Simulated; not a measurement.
# CaZrN2: one candidate of a structure search, part 3 of 4

Aim: relax a trial structure of CaZrN2 and see where it ends.

DFT PBE, scalar-relativistic, plane waves, PAW. Earlier steps stand in the parts before.

## (5) Full relaxation

The end of the coarse run is made exact in the group found at a tolerance of 0.06 Å and reduced to its primitive cell.

The input, input.yaml:

```yaml
crystal:
  lattice:
    - [4.3963263263, 0.0, 0.0]
    - [0.0, 4.638524387, 0.0]
    - [0.0, 0.0, 3.3561266264]
  atoms:
    - { symbol: Ca, position: [0.5, 0.0, 0.8015481368] }
    - { symbol: Zr, position: [0.0, 0.5, 0.2769647541] }
    - { symbol: "N", position: [0.339370916, 0.5, 0.8496257245] }
    - { symbol: "N", position: [0.660629084, 0.5, 0.8496257245] }
basis:
  ecutwfc: 420
kpoints:
  mp_grid: { grid: [10, 10, 14] }
hamiltonian:
  xc: pbe
scf:
  occupations: { method: gaussian, width: 0.1 }
output:
  forces: true
  stress: true
  eigenvalues: true
relax:
  adjacent_minimum: "off"
  f_tol: 0.01
  max_steps: 80
  cell: { stress_tol: 0.05 }
```

On the command line:

```bash
> dft run input.yaml --threads 1 --pin off --max-ram 2560MiB --backend cpu --events-out ev --progress --plain --runs-dir out
```

The program printed:

```text
Warning: RAYON_NUM_THREADS=1 ignored (pool sized by the plan → 1); use --threads N
[... 10 set-up lines as earlier in the session ...]
Crystal: 4 atoms, lattice volume = 68.440 Å³
Basis set: ecut = 420 eV, 1347 PW (Γ), exchange–correlation on 60×64×48 points (8 copies of the dense FFT grid, shifted against one another)
Bands: 20, of which v1, the nominal top of the filled ones, is band 16 counted from 1 (15 counted from 0)
Symmetry: 4 space group operations
Space group: Pmm2 (ITA 25), of the structure as read, at distance tolerance 4.1e-5 Å
k-points: 288 of 1400 (time reversal used)
[... 10 set-up lines as earlier in the session ...]
SCF iter   1: F=—  HF=-6770.847267 eV  |F-HF|=—  |Δ(HF+E_count)|=         —  Δρ=7.93e-3  dr2=2.78e-2  ethr=1.77e-3  ⟨swp⟩=6.6  Hψ=31959  notcnv=0
preconditioner: auto → Kerker (q_TF=auto, 2.404 Å⁻¹)  [metal: Δε(μ)=0.010 eV  Ē_g=6.711 eV  σ=0.100 eV  W_gap=0.06  n_scr=18 (ndim 8)  ℏωp=16.8 eV  f_vac=0.000  D(μ)=1.66/eV (n_scr^D=10)]
SCF iter   2: F=—  HF=-6770.844409 eV  |F-HF|=—  |Δ(HF+E_count)|=   2.86e-3  Δρ=4.46e-3  dr2=1.12e-2  ethr=8.68e-5  ⟨swp⟩=1.0  Hψ=8064  notcnv=0
SCF iter   3: F=—  HF=-6770.843612 eV  |F-HF|=—  |Δ(HF+E_count)|=   7.96e-4  Δρ=1.23e-3  dr2=1.10e-3  ethr=3.50e-5  ⟨swp⟩=2.0  Hψ=7997  notcnv=0
SCF iter   4: F=—  HF=-6770.843587 eV  |F-HF|=—  |Δ(HF+E_count)|=   2.57e-5  Δρ=5.72e-4  dr2=3.72e-4  ethr=3.44e-6  ⟨swp⟩=2.0  Hψ=7781  notcnv=0
SCF iter   5: F=—  HF=-6770.843587 eV  |F-HF|=—  |Δ(HF+E_count)|=   5.97e-8  Δρ=2.72e-4  dr2=1.07e-4  ethr=1.16e-6  ⟨swp⟩=1.2  Hψ=5848  notcnv=0
SCF iter   6: F=—  HF=-6770.843584 eV  |F-HF|=—  |Δ(HF+E_count)|=   3.15e-6  Δρ=1.03e-4  dr2=1.70e-5  ethr=3.34e-7  ⟨swp⟩=2.0  Hψ=6533  notcnv=0
SCF iter   7: F=—  HF=-6770.843449 eV  |F-HF|=—  |Δ(HF+E_count)|=   1.34e-4  Δρ=2.42e-5  dr2=1.08e-6  ethr=5.31e-8  ⟨swp⟩=2.1  Hψ=7393  notcnv=0
SCF iter   8: F=-6770.843449 eV  HF=-6770.843449 eV  |F-HF|=5.00e-10  |Δ(HF+E_count)|=   2.27e-7  Δρ=4.32e-6  dr2=1.85e-8  ethr=3.13e-10  ⟨swp⟩=3.4  Hψ=23843  notcnv=0
SCF 1 converged in 8 iterations: F = -6770.843449 eV  dr2 = 1.85e-8
relax step   1: F+E_penalty+E_count = -6770.84344925 eV  Δ(F+E_penalty+E_count) = +0.000e0 eV  max|allowed force component| = 1.180e-1 eV/Å  Δτ_max = 0.0000 Å  P = +0.028 GPa  Ω = 68.440 Å³  (8 SCF iters, dr2 threshold 1.00e-7 eV, accepted)
Crystal: 4 atoms, lattice volume = 68.655 Å³
[... 2 set-up lines as earlier in the session ...]
iter 1 solved again at ethr=1.26e-6 eV; its pass at ethr=3.10e-3 eV (dr2=4.04e-4 eV) is discarded
SCF iter   1: F=—  HF=-6770.843807 eV  |F-HF|=—  |Δ(HF+E_count)|=         —  Δρ=7.54e-4  dr2=4.55e-4  ethr=1.26e-6  ⟨swp⟩=2.3  Hψ=37068  notcnv=0
preconditioner: auto → Kerker (q_TF=auto, 2.402 Å⁻¹)  [metal: Δε(μ)=0.004 eV  Ē_g=6.714 eV  σ=0.100 eV  W_gap=0.02  n_scr=18 (ndim 8)  ℏωp=16.8 eV  f_vac=0.000  D(μ)=1.60/eV (n_scr^D=10)]
SCF iter   2: F=—  HF=-6770.843754 eV  |F-HF|=—  |Δ(HF+E_count)|=   5.34e-5  Δρ=3.84e-4  dr2=7.54e-5  ethr=1.26e-6  ⟨swp⟩=2.0  Hψ=7567  notcnv=0
SCF iter   3: F=—  HF=-6770.843626 eV  |F-HF|=—  |Δ(HF+E_count)|=   1.28e-4  Δρ=1.81e-4  dr2=2.71e-5  ethr=2.35e-7  ⟨swp⟩=1.9  Hψ=7931  notcnv=0
SCF iter   4: F=—  HF=-6770.843628 eV  |F-HF|=—  |Δ(HF+E_count)|=   1.46e-6  Δρ=4.18e-5  dr2=2.15e-6  ethr=8.46e-8  ⟨swp⟩=2.0  Hψ=7592  notcnv=0
SCF iter   5: F=-6770.843627 eV  HF=-6770.843627 eV  |F-HF|=3.09e-8  |Δ(HF+E_count)|=   7.16e-8  Δρ=1.04e-5  dr2=1.11e-7  ethr=1.25e-9  ⟨swp⟩=5.1  Hψ=26454  notcnv=0
SCF 2 converged in 5 iterations: F = -6770.843627 eV  dr2 = 1.11e-7
relax step   2: F+E_penalty+E_count = -6770.84362740 eV  Δ(F+E_penalty+E_count) = -1.781e-4 eV  max|allowed force component| = 4.908e-2 eV/Å  Δτ_max = 0.0042 Å  P = -0.125 GPa  Ω = 68.655 Å³  energy of the carried Pulay correction = -3.662e-4 eV  (5 SCF iters, dr2 threshold 4.00e-7 eV, accepted)
Crystal: 4 atoms, lattice volume = 68.570 Å³
iter 1 solved again at ethr=1.42e-7 eV; its pass at ethr=3.10e-3 eV (dr2=4.55e-5 eV) is discarded
SCF iter   1: F=—  HF=-6770.844084 eV  |F-HF|=—  |Δ(HF+E_count)|=         —  Δρ=2.52e-4  dr2=4.66e-5  ethr=1.42e-7  ⟨swp⟩=2.6  Hψ=35009  notcnv=0
preconditioner: auto → Kerker (q_TF=auto, 2.403 Å⁻¹)  [metal: Δε(μ)=0.006 eV  Ē_g=6.714 eV  σ=0.100 eV  W_gap=0.03  n_scr=18 (ndim 8)  ℏωp=16.8 eV  f_vac=0.000  D(μ)=1.62/eV (n_scr^D=10)]
SCF iter   2: F=—  HF=-6770.843951 eV  |F-HF|=—  |Δ(HF+E_count)|=   1.34e-4  Δρ=1.44e-4  dr2=1.10e-5  ethr=1.42e-7  ⟨swp⟩=2.3  Hψ=7862  notcnv=0
SCF iter   3: F=—  HF=-6770.843951 eV  |F-HF|=—  |Δ(HF+E_count)|=   6.70e-8  Δρ=5.67e-5  dr2=3.68e-6  ethr=3.43e-8  ⟨swp⟩=2.2  Hψ=7482  notcnv=0
SCF iter   4: F=—  HF=-6770.843951 eV  |F-HF|=—  |Δ(HF+E_count)|=   1.99e-7  Δρ=1.65e-5  dr2=3.35e-7  ethr=1.15e-8  ⟨swp⟩=2.0  Hψ=7643  notcnv=0
SCF iter   5: F=-6770.843951 eV  HF=-6770.843951 eV  |F-HF|=1.21e-8  |Δ(HF+E_count)|=  6.60e-10  Δρ=5.73e-6  dr2=3.55e-8  ethr=5.85e-10  ⟨swp⟩=4.1  Hψ=19784  notcnv=0
the search or the solves at the SCF's close seem to have found levels that the self-consistency loop had missed (the run counts 1). By its estimate they hold under 1e-12 electrons; where the run keeps them, the occupations were computed again with them
SCF 3 converged in 5 iterations: F = -6770.843951 eV  dr2 = 3.55e-8
relax step   3: F+E_penalty+E_count = -6770.84395056 eV  Δ(F+E_penalty+E_count) = -3.232e-4 eV  max|allowed force component| = 4.119e-2 eV/Å  Δτ_max = 0.0017 Å  P = -0.032 GPa  Ω = 68.570 Å³  energy of the carried Pulay correction = -2.215e-4 eV  (5 SCF iters, dr2 threshold 1.87e-7 eV, accepted)
Crystal: 4 atoms, lattice volume = 68.553 Å³
iter 1 solved again at ethr=2.65e-8 eV; its pass at ethr=3.10e-3 eV (dr2=8.47e-6 eV) is discarded
SCF iter   1: F=—  HF=-6770.844151 eV  |F-HF|=—  |Δ(HF+E_count)|=         —  Δρ=1.40e-4  dr2=8.09e-6  ethr=2.65e-8  ⟨swp⟩=2.0  Hψ=34274  notcnv=0
preconditioner: auto → Kerker (q_TF=auto, 2.403 Å⁻¹)  [metal: Δε(μ)=0.009 eV  Ē_g=6.717 eV  σ=0.100 eV  W_gap=0.05  n_scr=18 (ndim 8)  ℏωp=16.8 eV  f_vac=0.000  D(μ)=1.62/eV (n_scr^D=10)]
SCF iter   2: F=—  HF=-6770.844020 eV  |F-HF|=—  |Δ(HF+E_count)|=   1.31e-4  Δρ=7.68e-5  dr2=3.14e-6  ethr=2.53e-8  ⟨swp⟩=2.0  Hψ=8207  notcnv=0
SCF iter   3: F=—  HF=-6770.844019 eV  |F-HF|=—  |Δ(HF+E_count)|=   3.80e-7  Δρ=1.71e-5  dr2=3.05e-7  ethr=9.81e-9  ⟨swp⟩=2.3  Hψ=7783  notcnv=0
SCF iter   4: F=—  HF=-6770.844019 eV  |F-HF|=—  |Δ(HF+E_count)|=   2.25e-8  Δρ=9.88e-6  dr2=1.54e-7  ethr=3.31e-10  ⟨swp⟩=4.1  Hψ=18862  notcnv=0
SCF iter   5: F=-6770.844019 eV  HF=-6770.844019 eV  |F-HF|=2.83e-9  |Δ(HF+E_count)|=   2.17e-8  Δρ=2.97e-6  dr2=9.94e-9  ethr=3.31e-10  ⟨swp⟩=4.0  Hψ=18148  notcnv=0
SCF 4 converged in 5 iterations: F = -6770.844019 eV  dr2 = 9.94e-9
relax step   4: F+E_penalty+E_count = -6770.84401929 eV  Δ(F+E_penalty+E_count) = -6.872e-5 eV  max|allowed force component| = 1.253e-2 eV/Å  Δτ_max = 0.0008 Å  P = +0.005 GPa  Ω = 68.553 Å³  energy of the carried Pulay correction = -1.936e-4 eV  (5 SCF iters, dr2 threshold 1.06e-7 eV, accepted)
Crystal: 4 atoms, lattice volume = 68.545 Å³
iter 1 solved again at ethr=3.14e-8 eV; its pass at ethr=3.10e-3 eV (dr2=1.01e-5 eV) is discarded
SCF iter   1: F=—  HF=-6770.844169 eV  |F-HF|=—  |Δ(HF+E_count)|=         —  Δρ=1.56e-4  dr2=1.01e-5  ethr=3.14e-8  ⟨swp⟩=2.0  Hψ=33439  notcnv=0
preconditioner: auto → Kerker (q_TF=auto, 2.403 Å⁻¹)  [metal: Δε(μ)=0.006 eV  Ē_g=6.721 eV  σ=0.100 eV  W_gap=0.03  n_scr=18 (ndim 8)  ℏωp=16.8 eV  f_vac=0.000  D(μ)=1.62/eV (n_scr^D=10)]
SCF iter   2: F=—  HF=-6770.844038 eV  |F-HF|=—  |Δ(HF+E_count)|=   1.31e-4  Δρ=8.65e-5  dr2=3.40e-6  ethr=3.14e-8  ⟨swp⟩=2.0  Hψ=8061  notcnv=0
SCF iter   3: F=—  HF=-6770.844036 eV  |F-HF|=—  |Δ(HF+E_count)|=   1.46e-6  Δρ=2.10e-5  dr2=5.16e-7  ethr=1.06e-8  ⟨swp⟩=2.0  Hψ=7660  notcnv=0
SCF iter   4: F=—  HF=-6770.844036 eV  |F-HF|=—  |Δ(HF+E_count)|=   8.46e-8  Δρ=8.74e-6  dr2=8.64e-8  ethr=1.61e-9  ⟨swp⟩=2.0  Hψ=7690  notcnv=0
SCF iter   5: F=—  HF=-6770.844036 eV  |F-HF|=—  |Δ(HF+E_count)|=   9.32e-9  Δρ=3.24e-6  dr2=1.57e-8  ethr=2.70e-10  ⟨swp⟩=2.3  Hψ=8740  notcnv=0
SCF iter   6: F=-6770.844036 eV  HF=-6770.844036 eV  |F-HF|=2.95e-10  |Δ(HF+E_count)|=   2.24e-9  Δρ=9.91e-7  dr2=1.19e-9  ethr=3.06e-11  ⟨swp⟩=4.0  Hψ=18836  notcnv=0
the search or the solves at the SCF's close seem to have found levels that the self-consistency loop had missed (the run counts 1). By its estimate they hold under 1e-12 electrons; where the run keeps them, the occupations were computed again with them
SCF 5 converged in 6 iterations: F = -6770.844036 eV  dr2 = 1.19e-9
relax step   5: F+E_penalty+E_count = -6770.84403610 eV  Δ(F+E_penalty+E_count) = -1.681e-5 eV  max|allowed force component| = 1.784e-2 eV/Å  Δτ_max = 0.0012 Å  P = +0.047 GPa  Ω = 68.545 Å³  energy of the carried Pulay correction = -1.789e-4 eV  (6 SCF iters, dr2 threshold 9.81e-9 eV, accepted)
Crystal: 4 atoms, lattice volume = 68.574 Å³
iter 1 solved again at ethr=1.11e-8 eV; its pass at ethr=3.10e-3 eV (dr2=3.57e-6 eV) is discarded
SCF iter   1: F=—  HF=-6770.844130 eV  |F-HF|=—  |Δ(HF+E_count)|=         —  Δρ=9.63e-5  dr2=3.79e-6  ethr=1.11e-8  ⟨swp⟩=2.0  Hψ=34302  notcnv=0
preconditioner: auto → Kerker (q_TF=auto, 2.403 Å⁻¹)  [metal: Δε(μ)=0.004 eV  Ē_g=6.719 eV  σ=0.100 eV  W_gap=0.03  n_scr=18 (ndim 8)  ℏωp=16.8 eV  f_vac=0.000  D(μ)=1.62/eV (n_scr^D=10)]
SCF iter   2: F=—  HF=-6770.843999 eV  |F-HF|=—  |Δ(HF+E_count)|=   1.31e-4  Δρ=5.01e-5  dr2=1.08e-6  ethr=1.11e-8  ⟨swp⟩=2.0  Hψ=8274  notcnv=0
SCF iter   3: F=—  HF=-6770.843999 eV  |F-HF|=—  |Δ(HF+E_count)|=   1.77e-7  Δρ=1.43e-5  dr2=2.33e-7  ethr=3.37e-9  ⟨swp⟩=2.0  Hψ=7761  notcnv=0
SCF iter   4: F=—  HF=-6770.843999 eV  |F-HF|=—  |Δ(HF+E_count)|=   3.29e-8  Δρ=5.65e-6  dr2=2.85e-8  ethr=7.27e-10  ⟨swp⟩=2.0  Hψ=7619  notcnv=0
SCF iter   5: F=-6770.843999 eV  HF=-6770.843999 eV  |F-HF|=2.18e-11  |Δ(HF+E_count)|=  6.52e-10  Δρ=1.58e-6  dr2=1.73e-9  ethr=6.21e-11  ⟨swp⟩=4.0  Hψ=18816  notcnv=0
SCF 6 converged in 5 iterations: F = -6770.843999 eV  dr2 = 1.73e-9
relax step   6: F+E_penalty+E_count = -6770.84399867 eV  Δ(F+E_penalty+E_count) = +3.743e-5 eV  max|allowed force component| = 5.470e-4 eV/Å  Δτ_max = 0.0005 Å  P = -0.010 GPa  Ω = 68.574 Å³  energy of the carried Pulay correction = -2.284e-4 eV  (5 SCF iters, dr2 threshold 1.99e-8 eV, accepted)
[... 1 set-up line as earlier in the session ...]
iter 1 solved again at ethr=5.17e-7 eV; its pass at ethr=3.10e-3 eV (dr2=1.65e-4 eV) is discarded
SCF iter   1: F=—  HF=-6770.844460 eV  |F-HF|=—  |Δ(HF+E_count)|=         —  Δρ=2.08e-5  dr2=3.84e-8  ethr=5.17e-7  ⟨swp⟩=2.5  Hψ=45125  notcnv=0
eigensolver tolerance schedule: the retry pair's looser diagonalisation over-reported the residual by 4310.67 of it (diagonalisation noise at 2.56 of the residual, at the tolerance the schedule requests for it); recorded, not acted on — ethr = c·dr2/N_el stays at c = 1.0e-1
SCF iter   2: F=—  HF=-6770.844330 eV  |F-HF|=—  |Δ(HF+E_count)|=   1.30e-4  Δρ=1.09e-5  dr2=1.14e-8  ethr=1.20e-10  ⟨swp⟩=3.0  Hψ=11986  notcnv=0
SCF iter   3: F=—  HF=-6770.844330 eV  |F-HF|=—  |Δ(HF+E_count)|=   1.17e-7  Δρ=4.62e-6  dr2=1.97e-9  ethr=3.55e-11  ⟨swp⟩=2.0  Hψ=7124  notcnv=0
SCF iter   4: F=—  HF=-6770.844330 eV  |F-HF|=—  |Δ(HF+E_count)|=   2.35e-8  Δρ=3.46e-7  dr2=1.40e-10  ethr=6.15e-12  ⟨swp⟩=2.0  Hψ=8559  notcnv=0
SCF iter   5: F=-6770.844330 eV  HF=-6770.844330 eV  |F-HF|=1.18e-11  |Δ(HF+E_count)|=  1.82e-11  Δρ=1.45e-7  dr2=3.56e-11  ethr=1.00e-12  ⟨swp⟩=4.1  Hψ=19625  notcnv=0
SCF 7 converged in 5 iterations: F = -6770.844330 eV  dr2 = 3.56e-11
relax step   7: F+E_penalty+E_count = -6770.84432971 eV  Δ(F+E_penalty+E_count) = -3.310e-4 eV  max|allowed force component| = 5.223e-4 eV/Å  Δτ_max = 0.0000 Å  P = -0.002 GPa  Ω = 68.574 Å³  stress off target by 7.03e-2 GPa  SCF on the basis re-selected at this cell (its energy is not comparable with the rows above)  (5 SCF iters)
basis re-selected at this cell: Δ(F+E_penalty+E_count) = -3.310e-4 eV, ΔP = +0.007 GPa vs the last step (what re-selecting the basis moved, of the pressure what is left beyond the Pulay correction that the steps carried, after the strain that the cell walked since its last selection, with what the two solves' SCF thresholds leave and, on support functions, any second-order correction that the steps lacked; it is no measure of the basis error at this ecutwfc). This SCF's stress stands 7.03e-2 GPa from its target on what of the cell is left free (relax.cell.stress_tol is 5.00e-2 GPa) and its largest allowed force component is 5.22e-4 eV/Å (relax.f_tol is 1.00e-2 eV/Å): not within both, so this SCF does not close the relaxation
Crystal: 4 atoms, lattice volume = 68.580 Å³
iter 1 solved again at ethr=2.77e-8 eV; its pass at ethr=3.10e-3 eV (dr2=8.86e-6 eV) is discarded
SCF iter   1: F=—  HF=-6770.844439 eV  |F-HF|=—  |Δ(HF+E_count)|=         —  Δρ=1.32e-4  dr2=8.14e-6  ethr=2.77e-8  ⟨swp⟩=2.3  Hψ=34436  notcnv=0
preconditioner: auto → Kerker (q_TF=auto, 2.403 Å⁻¹)  [metal: Δε(μ)=0.005 eV  Ē_g=6.718 eV  σ=0.100 eV  W_gap=0.03  n_scr=18 (ndim 8)  ℏωp=16.8 eV  f_vac=0.000  D(μ)=1.61/eV (n_scr^D=10)]
SCF iter   2: F=—  HF=-6770.844308 eV  |F-HF|=—  |Δ(HF+E_count)|=   1.31e-4  Δρ=7.15e-5  dr2=1.78e-6  ethr=2.54e-8  ⟨swp⟩=2.0  Hψ=8758  notcnv=0
SCF iter   3: F=—  HF=-6770.844309 eV  |F-HF|=—  |Δ(HF+E_count)|=   2.14e-7  Δρ=2.68e-5  dr2=5.97e-7  ethr=5.56e-9  ⟨swp⟩=1.5  Hψ=6379  notcnv=0
SCF iter   4: F=—  HF=-6770.844309 eV  |F-HF|=—  |Δ(HF+E_count)|=   3.79e-8  Δρ=7.82e-6  dr2=7.33e-8  ethr=1.86e-9  ⟨swp⟩=2.2  Hψ=7434  notcnv=0
SCF iter   5: F=-6770.844309 eV  HF=-6770.844309 eV  |F-HF|=8.38e-10  |Δ(HF+E_count)|=   4.80e-9  Δρ=1.88e-6  dr2=3.57e-9  ethr=3.86e-11  ⟨swp⟩=3.0  Hψ=22002  notcnv=0
SCF 8 converged in 5 iterations: F = -6770.844309 eV  dr2 = 3.57e-9
relax step   8: F+E_penalty+E_count = -6770.84430869 eV  Δ(F+E_penalty+E_count) = +2.102e-5 eV  max|allowed force component| = 2.838e-3 eV/Å  Δτ_max = 0.0006 Å  P = +0.010 GPa  Ω = 68.580 Å³  energy of the carried Pulay correction = -3.642e-5 eV  (5 SCF iters, dr2 threshold 1.24e-8 eV, accepted)
iter 1 solved again at ethr=5.07e-7 eV; its pass at ethr=3.10e-3 eV (dr2=1.62e-4 eV) is discarded
SCF iter   1: F=—  HF=-6770.844464 eV  |F-HF|=—  |Δ(HF+E_count)|=         —  Δρ=6.11e-6  dr2=7.85e-9  ethr=5.07e-7  ⟨swp⟩=2.5  Hψ=45132  notcnv=0
eigensolver tolerance schedule: the retry pair's looser diagonalisation over-reported the residual by 20643.30 of it (diagonalisation noise at an unbounded share of the residual, at the tolerance the schedule requests for it); recorded, not acted on — ethr = c·dr2/N_el stays at c = 1.0e-1
preconditioner: auto → Kerker (q_TF=auto, 2.403 Å⁻¹)  [metal: Δε(μ)=0.005 eV  Ē_g=6.717 eV  σ=0.100 eV  W_gap=0.03  n_scr=18 (ndim 8)  ℏωp=16.8 eV  f_vac=0.000  D(μ)=1.61/eV (n_scr^D=10)]
SCF iter   2: F=—  HF=-6770.844333 eV  |F-HF|=—  |Δ(HF+E_count)|=   1.31e-4  Δρ=3.35e-6  dr2=2.84e-9  ethr=2.45e-11  ⟨swp⟩=3.3  Hψ=15124  notcnv=0
SCF iter   3: F=—  HF=-6770.844333 eV  |F-HF|=—  |Δ(HF+E_count)|=   1.22e-8  Δρ=1.92e-6  dr2=1.31e-9  ethr=8.86e-12  ⟨swp⟩=1.0  Hψ=5782  notcnv=0
SCF iter   4: F=—  HF=-6770.844333 eV  |F-HF|=—  |Δ(HF+E_count)|=   4.79e-9  Δρ=6.34e-7  dr2=2.01e-10  ethr=4.08e-12  ⟨swp⟩=2.0  Hψ=8864  notcnv=0
SCF iter   5: F=—  HF=-6770.844333 eV  |F-HF|=—  |Δ(HF+E_count)|=  1.64e-11  Δρ=4.95e-7  dr2=8.83e-11  ethr=1.00e-12  ⟨swp⟩=2.1  Hψ=7042  notcnv=0
SCF iter   6: F=-6770.844333 eV  HF=-6770.844333 eV  |F-HF|=1.46e-11  |Δ(HF+E_count)|=  2.13e-10  Δρ=2.06e-7  dr2=1.13e-11  ethr=1.00e-12  ⟨swp⟩=4.0  Hψ=19334  notcnv=0
SCF 9 converged in 6 iterations: F = -6770.844333 eV  dr2 = 1.13e-11
relax step   9: F+E_penalty+E_count = -6770.84433280 eV  Δ(F+E_penalty+E_count) = -2.411e-5 eV  max|allowed force component| = 2.797e-3 eV/Å  Δτ_max = 0.0000 Å  P = +0.011 GPa  Ω = 68.580 Å³  stress off target by 2.13e-2 GPa  SCF on the basis re-selected at this cell (its energy is not comparable with the rows above)  (6 SCF iters)
basis re-selected at this cell: Δ(F+E_penalty+E_count) = -2.411e-5 eV, ΔP = +0.001 GPa vs the last step (what re-selecting the basis moved, of the pressure what is left beyond the Pulay correction that the steps carried, after the strain that the cell walked since its last selection, with what the two solves' SCF thresholds leave and, on support functions, any second-order correction that the steps lacked; it is no measure of the basis error at this ecutwfc). This SCF's stress stands 2.13e-2 GPa from its target on what of the cell is left free (relax.cell.stress_tol is 5.00e-2 GPa) and its largest allowed force component is 2.80e-3 eV/Å (relax.f_tol is 1.00e-2 eV/Å): within both
SCF converged after 6 iterations
Free energy (F): -6770.844333 eV
Harris-Foulkes:  -6770.844333 eV  (|F-HF|=1.46e-11)
Internal energy: -6770.836271 eV  (E = F + TS)
E sigma→0 (E₀):  -6770.840302 eV
Entropy (-TS):   -0.008062 eV (-2.015 meV/atom)
Fermi energy:    10.040110 eV
--- Per-component energies (eV) ---
  E_band       = -263.941290
  E_kinetic    = 873.879683
  E_local      = -2040.217849  (includes V_loc(G=0)·N_el)
  E_nonlocal   = 233.935076
  E_hartree    = 682.801857
  E_xc         = -419.237510
  E_vxc        = -515.074789  (∫ρ·V_xc dr)
  E_paw        = -4066.114478  (= ΣΔE_a)
  E_vpaw       = -182.067248  (= ΣTr[D̂ρ^β])
  E_aug_tail   = 0.000203  (compensation charges beyond the density's cutoff)
  E_ewald      = -2035.883252
  E_smearing   = -0.008062  (= −TS)
  E_closure    = 0.000000  (closes the sum)
  Σ components = -6770.844333   (vs F -6770.844333, Δ=0.00e0)
--- Forces (eV/Å), atoms counted from 1 ---
  atom   1  Ca     0.00000000    -0.00000000     0.00119351
  atom   2  Zr     0.00000000    -0.00000000    -0.00212229
  atom   3  N     -0.00279741     0.00000000     0.00046445
  atom   4  N      0.00279741     0.00000000     0.00046445
  max |Σ_I F_I| component: 1.22e-7 eV/Å
--- Stress (GPa, compression-positive) ---
        0.021264       0.000000      -0.000000
        0.000000       0.012341      -0.000000
       -0.000000      -0.000000      -0.000947
  P = ⅓ Tr σ = 0.0109 GPa (0.109 kbar)
--- Band table (eV; the first three rows and the last of 288) ---
  k-point 0: bands = ["-39.3615", "-30.7254", "-17.4823", "-17.4249", "-17.3806", "-11.8320", "-11.7506", "-11.7346", "-9.4459", "-0.8933", "2.1104", "4.6791", "5.1551", "7.2462", "7.4186", "7.4447", "10.0028", "11.9892", "12.4445", "13.6418"]
  k-point 1: bands = ["-39.3600", "-30.7238", "-17.4776", "-17.4493", "-17.3786", "-11.8303", "-11.7675", "-11.7330", "-9.4248", "-0.9528", "2.1787", "4.6716", "5.0190", "7.3331", "7.4572", "7.5469", "10.1561", "11.9030", "12.5252", "13.5498"]
  k-point 2: bands = ["-39.3558", "-30.7194", "-17.5167", "-17.4643", "-17.3732", "-11.8255", "-11.8145", "-11.7287", "-9.3660", "-1.1141", "2.3701", "4.6502", "4.6841", "7.5660", "7.5702", "7.8320", "10.5714", "11.6888", "12.7534", "13.2913"]
  k-point 287: bands = ["-39.3299", "-30.6904", "-17.8619", "-17.4254", "-17.3479", "-12.1985", "-12.0704", "-11.7194", "-8.5687", "-1.1302", "3.0927", "4.0094", "4.0669", "7.0176", "7.4914", "9.9240", "10.4514", "11.9089", "13.2804", "13.2906"]
--- Relaxed structure (7 steps of the walk, 7 accepted, 2 SCFs on fresh bases) ---
  F+E_penalty+E_count = -6770.84433280 eV   max|allowed force component| = 2.797e-3 eV/Å   (the final SCF, on the basis selected at the relaxed cell)
  cell:  # Å, volume = 68.5796 Å³
    - [4.387590485684664, 5.701849680414477e-19, -9.884038193468337e-33]
    - [6.015970342190177e-19, 4.636904085187639, 1.801793062636748e-33]
    - [-7.545409802500184e-33, 1.3036571910078851e-33, 3.370861387070291]
  atoms:
    - { symbol: Ca, position: [0.49999999999999994, -4.4907597067459833e-35, 0.8019383987849028] }
    - { symbol: Zr, position: [3.0826936287676365e-21, 0.49999999999999994, 0.2761062437649015] }
    - { symbol: N, position: [0.3395846969302671, 0.49999999999999994, 0.8498598486750973] }
    - { symbol: N, position: [0.6604153030697327, 0.49999999999999994, 0.8498598486750973] }
```

Run time: 3.7 min. Hardware: 1 thread of Intel Xeon Platinum 8488C (Sapphire Rapids), shared host; peak memory 0.74 GiB.

The steps of the relaxation:

| step | E - E(step 1) (eV/cell) | largest force component (eV/Å) | pressure (GPa) | volume (Å³) |
| --- | --- | --- | --- | --- |
| 1 | 0.0000 | 0.1180 | 0.03 | 68.44 |
| 2 | -0.0002 | 0.0491 | -0.13 | 68.66 |
| 3 | -0.0005 | 0.0412 | -0.03 | 68.57 |
| 4 | -0.0006 | 0.0125 | 0.01 | 68.55 |
| 5 | -0.0006 | 0.0178 | 0.05 | 68.54 |
| 6 | -0.0005 | 0.0005 | -0.01 | 68.57 |
| 7 | -0.0009 | 0.0005 | 0.00 | 68.57 |
| 8 | -0.0009 | 0.0028 | 0.01 | 68.58 |
| 9 | -0.0009 | 0.0028 | 0.01 | 68.58 |

Step 1 is the start. Steps 7, 9 each repeat the geometry before them on a plane-wave basis chosen anew, so the energy can jump there without any move.

|  | before | after | change |
| --- | --- | --- | --- |
| a (Å) | 4.396 | 4.388 | -0.2 % |
| b (Å) | 4.639 | 4.637 | 0.0 % |
| c (Å) | 3.356 | 3.371 | +0.4 % |
| volume (Å³/atom) | 17.11 | 17.14 | +0.2 % |
| shortest distance (Å) | 1.412 | 1.408 | -0.3 % |
| space group (0.01 Å) | Pmm2 | Pmm2 | same |

The run keeps the 4 symmetry operations of the start, so it could not have lowered the symmetry.

(Continued in part 4 of 4.)
